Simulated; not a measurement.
# Fr²⁺ in [Hg] 6p3 7s2: an all-electron calculation

Aim: the levels, the sizes of the orbitals and the parts of the energy of the francium ion Fr2+.

Program: a radial shooting solver on a logarithmic mesh, Libxc functionals. Level of theory: Dirac Kohn-Sham, BLYP, spin-unpolarised, spherical densities, point nucleus; open shells fill j = l - 1/2 first. These are calculated values, not measurements, unless marked.

### Step 1. The atom as given

* element: francium (Z = 87)
* charge: +2
* electrons: 85
* configuration: [Hg] 6p3 7s2

In the logs a row gives level, spin channel, occupation and eigenvalue; Etot, Ekin, Encl (electron-nucleus), Eh (Hartree) and Exc are energies, all in hartree; err is the last residual, it the number of iterations.

### Step 2. Self-consistent calculation

The run's settings:

```text
Z 87
configuration [Hg] 6p3 7s2
relativity Dirac
functional b88,lyp
spin unpolarised
j_filling energy
nucleus point
c 137.035999084
```

Launch:

```sh
$ python run_ks.py task.json out
```

This one command runs every case of the session in turn.

The program printed:

```text
1s1/2   1   2.0000       -3720.67112636
2s1/2   1   2.0000        -680.66957727
2p1/2   1   2.0000        -655.03851710
2p3/2   1   4.0000        -548.06039473
3s1/2   1   2.0000        -168.51855564
3p1/2   1   2.0000        -156.92169575
3p3/2   1   4.0000        -132.64683945
3d3/2   1   4.0000        -113.96165050
3d5/2   1   6.0000        -108.90549074
4s1/2   1   2.0000         -41.41850931
4p1/2   1   2.0000         -36.29425033
4p3/2   1   4.0000         -30.15188743
4d3/2   1   4.0000         -21.89908385
4d5/2   1   6.0000         -20.75695231
4f5/2   1   6.0000          -9.96696883
4f7/2   1   8.0000          -9.68686820
5s1/2   1   2.0000          -8.98867304
5p1/2   1   2.0000          -7.10767987
5p3/2   1   4.0000          -5.78772726
5d3/2   1   4.0000          -3.07784103
5d5/2   1   6.0000          -2.89371490
6s1/2   1   2.0000          -1.83874550
6p1/2   1   2.0000          -1.33341581
6p3/2   1   1.0000          -1.12670708
7s1/2   1   2.0000          -0.54831646
Etot -24327.99325816226
Ekin 29032.131505429963
Encl -62072.60088322182
Eh 9145.836520000048
Exc -433.3604003704492
err 2.813157975294124e-09
it 15
```

It took 0.19 s on 1 thread of Arm Neoverse V2, shared host; peak memory 0.24 GiB.

Residual by iteration: 1.9e+01, 9.2e+00, 1.1e+00, 3.3e-01, 4.7e-02, 1.9e-03, 1.7e-04, 7.7e-05, 2.9e-05, 1.4e-05, 3.4e-06, 4.9e-08, 1.9e-08, 2.8e-09, 2.8e-09.

### Step 3. Radial structure

Radial moments (bohr):

| level | occupation | energy (eV) | <r> | outermost maximum (interpolated) | 90 % within | nodes |
| --- | --- | --- | --- | --- | --- | --- |
| 1s1/2 | 2 | -101245 | 0.01479 | 0.00894 | 0.0272 | 0 |
| 2s1/2 | 2 | -18522.0 | 0.06144 | 0.0527 | 0.0968 | 1 |
| 2p1/2 | 2 | -17824.5 | 0.05010 | 0.0381 | 0.0843 | 0 |
| 2p3/2 | 4 | -14913.5 | 0.05966 | 0.0465 | 0.0969 | 0 |
| 3s1/2 | 2 | -4585.6 | 0.1598 | 0.149 | 0.236 | 2 |
| 3p1/2 | 2 | -4270.1 | 0.1506 | 0.138 | 0.227 | 1 |
| 3p3/2 | 4 | -3609.5 | 0.1679 | 0.155 | 0.251 | 1 |
| 3d3/2 | 4 | -3101.1 | 0.1453 | 0.119 | 0.226 | 0 |
| 3d5/2 | 6 | -2963.5 | 0.1505 | 0.124 | 0.233 | 0 |
| 4s1/2 | 2 | -1127.1 | 0.3499 | 0.332 | 0.502 | 3 |
| 4p1/2 | 2 | -987.62 | 0.3495 | 0.329 | 0.507 | 2 |
| 4p3/2 | 4 | -820.47 | 0.3850 | 0.362 | 0.557 | 2 |
| 4d3/2 | 4 | -595.90 | 0.3850 | 0.351 | 0.572 | 1 |
| 4d5/2 | 6 | -564.83 | 0.3960 | 0.361 | 0.587 | 1 |
| 4f5/2 | 6 | -271.22 | 0.3944 | 0.312 | 0.618 | 0 |
| 4f7/2 | 8 | -263.59 | 0.4001 | 0.316 | 0.626 | 0 |
| 5s1/2 | 2 | -244.59 | 0.7500 | 0.704 | 1.06 | 4 |
| 5p1/2 | 2 | -193.41 | 0.7886 | 0.731 | 1.13 | 3 |
| 5p3/2 | 4 | -157.49 | 0.8711 | 0.804 | 1.25 | 3 |
| 5d3/2 | 4 | -83.752 | 1.012 | 0.893 | 1.49 | 2 |
| 5d5/2 | 6 | -78.742 | 1.044 | 0.919 | 1.53 | 2 |
| 6s1/2 | 2 | -50.035 | 1.702 | 1.56 | 2.42 | 5 |
| 6p1/2 | 2 | -36.284 | 1.918 | 1.72 | 2.75 | 4 |
| 6p3/2 | 1 | -30.659 | 2.134 | 1.91 | 3.06 | 4 |
| 7s1/2 | 2 | -14.920 | 3.803 | 3.55 | 5.35 | 6 |

Radial density 4πr²ρ:

| r (bohr) | 4πr²ρ (e/bohr) |
| --- | --- |
| 0.000791 | 12.51 |
| 0.00127 | 23.85 |
| 0.00203 | 43.22 |
| 0.00329 | 72.84 |
| 0.00527 | 107.0 |
| 0.00845 | 129.8 |
| 0.0135 | 124.7 |
| 0.0217 | 116.7 |
| 0.0348 | 151.8 |
| 0.0558 | 157.3 |
| 0.0895 | 135.6 |
| 0.143 | 152.5 |
| 0.230 | 93.96 |
| 0.369 | 102.4 |
| 0.591 | 38.86 |
| 0.948 | 24.00 |
| 1.52 | 7.944 |
| 2.44 | 2.011 |
| 3.90 | 0.8114 |
| 6.26 | 0.08424 |

Slater integrals of the outer shells (eV):

| integral | shells | value |
| --- | --- | --- |
| F0 | 7s1/2, 7s1/2 | 6.428 |
| F0 | 7s1/2, 6p3/2 | 7.645 |
| G1 | 7s1/2, 6p3/2 | 1.011 |
| F0 | 7s1/2, 6p1/2 | 7.779 |
| G1 | 7s1/2, 6p1/2 | 0.697 |
| F0 | 7s1/2, 6s1/2 | 7.911 |
| G0 | 7s1/2, 6s1/2 | 0.418 |
| F0 | 6p3/2, 6p3/2 | 11.474 |
| F2 | 6p3/2, 6p3/2 | 6.297 |
| F0 | 6p3/2, 6p1/2 | 12.048 |

X-ray form factor f at sin θ/λ (1/Å): 0.05: 83.68, 0.15: 76.69, 0.25: 69.06, 0.4: 58.32, 0.6: 47.23, 1: 32.90, 1.5: 22.13.

### Step 4. What came out

| quantity | value |
| --- | --- |
| total energy | -24327.9933 hartree |
| exchange-correlation share of it | 1.78 % |
| −T/E | 1.1934 |
| highest occupied level | 7s1/2, -14.920 eV |
| most extended occupied level | 7s1/2, <r> = 3.80 bohr |
| radius at density 0.001 e/bohr³ | 5.08 bohr |
| maxima of the radial density | 4 |

What this shows: 7 principal shells are occupied and 4 maxima appear in the radial density; where shells overlap, one shows as a shoulder or not at all. Relativity lifts −T/E to 1.193. This is not the tabulated ground configuration, so its levels and sizes aren't those of the ground state, and no measured value stands beside it.
